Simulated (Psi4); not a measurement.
# SnCl2 (SMILES [Cl][Sn][Cl]) at B3LYP/def2-TZVPPD (density fitting, core potential, sweep point 5)

Aim: the vertical singlet–triplet gap of SnCl2 at B3LYP/def2-TZVPPD (density fitting, core potential, sweep point 5), from 2 runs. Input form: a Python script.

The results are computed with Psi4 1.11.

## (1) Starting point

SnCl2: 3 atoms, total charge 0, spin state singlet. SMILES: `[Cl][Sn][Cl]`. The shape comes from GFN2-xTB, which is rough for such elements, and wasn't checked as a minimum.

Bond lengths: Sn1–Cl2 2.378 Å, Sn1–Cl3 2.377 Å. Angles: Cl2–Sn1–Cl3 99.5°.

## (2) The energy at B3LYP/def2-TZVPPD (density fitting, core potential, sweep point 5)

Contents of cl2sn.py:

```python
import psi4

psi4.set_memory(1600000000)
psi4.set_num_threads(1)
psi4.set_output_file('cl2sn.out', False)

geom = psi4.geometry("""
Sn     0.004910    -0.007160    -1.023740
Cl     1.812600    -0.019020     0.521020
Cl    -1.817510     0.026180     0.502720
units angstrom
symmetry c1
""")

psi4.set_options(dict(reference='rks', puream=True, scf_type='df', dft_radial_points=99, dft_spherical_points=590))

result = psi4.energy('b3lyp/def2-TZVPPD', molecule=geom)
print('E =', round(result, 9))
```

Launch:

```console
python cl2sn.py
```

cl2sn.out:

```text
[...]
    !!!  WARNING: ECP capability is in beta. Please check occupations closely.  !!!
[...]
  Running in c1 symmetry.
[...]
  Nuclear repulsion =  208.601236606419718
[...]
  Multiplicity = 1
[...]
  Nalpha       = 28
  Nbeta        = 28
[...]
    Number of basis functions: 158
[...]
   @DF-RKS iter   1: -1134.66599685053757   -8.84223e-01   5.20763e-03 ADIIS/DIIS
[...]
   @DF-RKS iter   8: -1134.95276176458037   -5.28007e-08   6.16796e-07 DIIS
[...]
    Orbital Energies [Eh]
    ---------------------
    Doubly Occupied:
       1A   -101.509169     2A   -101.509134     3A     -9.441935
       4A     -9.441894     5A     -7.199836     6A     -7.199797
       7A     -7.197201     8A     -7.197161     9A     -7.195953
      10A     -7.195912    11A     -5.151278    12A     -3.495637
      13A     -3.489390    14A     -3.487488    15A     -1.077162
      16A     -1.074031    17A     -1.072285    18A     -1.072241
      19A     -1.067034    20A     -0.809522    21A     -0.793682
      22A     -0.492818    23A     -0.371372    24A     -0.342137
      25A     -0.339278    26A     -0.322081    27A     -0.312623
      28A     -0.290977
[...]
  @DF-RKS Final Energy: -1134.95276176458037
   => Energetics <=
    Nuclear Repulsion Energy =            208.6012366064197181
    One-Electron Energy =               -2064.0845311046386996
    Two-Electron Energy =                 780.7987566045057974
    DFT Exchange-Correlation Energy =     -60.2682238708672173
    Empirical Dispersion Energy =           0.0000000000000000
    VV10 Nonlocal Energy =                  0.0000000000000000
    Total Energy =                      -1134.9527617645803730
[...]
 Multipole Moments:
 ------------------------------------------------------------------------------------
     Multipole            Electronic (a.u.)      Nuclear  (a.u.)        Total (a.u.)
 ------------------------------------------------------------------------------------
 L = 1.  Multiply by 2.5417464519 to convert [e a0] to [Debye]
 Dipole X            :         -0.1951384            0.1894463           -0.0056920
 Dipole Y            :        -40.1117028           38.7973534           -1.3143494
 Dipole Z            :         -0.0000002           -0.0000000           -0.0000002
 Magnitude           :                                                    1.3143617
[...]
```

Standard output:

```text
E = -1134.952761765
```

Run time: 8.1 s. Hardware: 1 thread of Intel Xeon Platinum 8488C (Sapphire Rapids), shared host; peak memory 0.87 GiB.

## (3) The triplet

Contents of cl2sn.py:

```python
import psi4

psi4.set_memory(1600000000)
psi4.set_num_threads(1)
psi4.set_output_file('psi4.out', False)

geom = psi4.geometry("""
0 3
Sn     0.004910    -0.007160    -1.023740
Cl     1.812600    -0.019020     0.521020
Cl    -1.817510     0.026180     0.502720
units angstrom
symmetry c1
""")

options = {'basis': 'def2-TZVPPD', 'reference': 'uks', 'puream': True, 'scf_type': 'df', 'dft_radial_points': 99, 'dft_spherical_points': 590, 'maxiter': 150}
psi4.set_options(options)

energy_value = psi4.energy("b3lyp")
print(f'total energy {energy_value:.8f} hartree = {energy_value * 27.211386:.5f} eV')
```

Launch:

```console
python cl2sn.py
```

psi4.out:

```text
[...]
    !!!  WARNING: ECP capability is in beta. Please check occupations closely.  !!!
[...]
  Running in c1 symmetry.
[...]
  Nuclear repulsion =  208.601236606419718
[...]
  Multiplicity = 3
[...]
  Nalpha       = 29
  Nbeta        = 27
[...]
    Number of basis functions: 158
[...]
   @DF-UKS iter   1: -1134.41230109209255   -6.30527e-01   5.77865e-03 ADIIS/DIIS
[...]
   @DF-UKS iter  12: -1134.84318438271475   -1.50407e-07   6.80140e-07 DIIS
[...]
   @S^2 Observed:                2.004726957E+00
[...]
    Orbital Energies [Eh]
    ---------------------
    Alpha Occupied:
       1A   -101.537881     2A   -101.537870     3A     -9.469244
       4A     -9.469231     5A     -7.231772     6A     -7.231761
       7A     -7.222702     8A     -7.222688     9A     -7.222582
      10A     -7.222568    11A     -5.150136    12A     -3.492099
      13A     -3.490078    14A     -3.486914    15A     -1.079183
      16A     -1.073663    17A     -1.069757    18A     -1.069654
      19A     -1.068331    20A     -0.834819    21A     -0.820475
      22A     -0.512567    23A     -0.400002    24A     -0.361946
      25A     -0.356866    26A     -0.341448    27A     -0.333062
      28A     -0.324307    29A     -0.183796
    Alpha Virtual:
[...]
  @DF-UKS Final Energy: -1134.84318438271475
   => Energetics <=
    Nuclear Repulsion Energy =            208.6012366064197181
    One-Electron Energy =               -2063.2695883283295188
    Two-Electron Energy =                 780.0631820474978895
    DFT Exchange-Correlation Energy =     -60.2380147083027495
    Empirical Dispersion Energy =           0.0000000000000000
    VV10 Nonlocal Energy =                  0.0000000000000000
    Total Energy =                      -1134.8431843827147532
[...]
 Multipole Moments:
 ------------------------------------------------------------------------------------
     Multipole            Electronic (a.u.)      Nuclear  (a.u.)        Total (a.u.)
 ------------------------------------------------------------------------------------
 L = 1.  Multiply by 2.5417464519 to convert [e a0] to [Debye]
 Dipole X            :         -0.1936238            0.1894463           -0.0041775
 Dipole Y            :        -39.7101680           38.7973534           -0.9128146
 Dipole Z            :          0.0000001           -0.0000000            0.0000001
 Magnitude           :                                                    0.9128241
[...]
```

On the terminal:

```text
total energy -1134.84318438 hartree = -30880.65594 eV
```

Run time: 16 s. Hardware: 1 thread of Intel Xeon Platinum 8488C (Sapphire Rapids), shared host; peak memory 0.87 GiB.

## (4) What came out

Level: B3LYP/def2-TZVPPD (density fitting, core potential, sweep point 5).

| quantity | value |
| --- | --- |
| singlet: total energy | -1134.95276 Eh |
| singlet: dipole moment | 3.34 D |
| singlet: HOMO energy | -7.92 eV |
| singlet: LUMO energy | -3.44 eV |
| singlet: HOMO–LUMO gap | 4.48 eV |
| triplet: total energy | -1134.84318 Eh |
| triplet: dipole moment | 2.32 D |
| triplet: HOMO energy (highest over α and β) | -5.00 eV |
| triplet: ⟨S²⟩ | 2.005 |
| vertical energy of the triplet above the singlet | 2.982 eV |

**Reading.** At this shape the triplet lies 2.98 eV (69 kcal/mol) above the singlet.
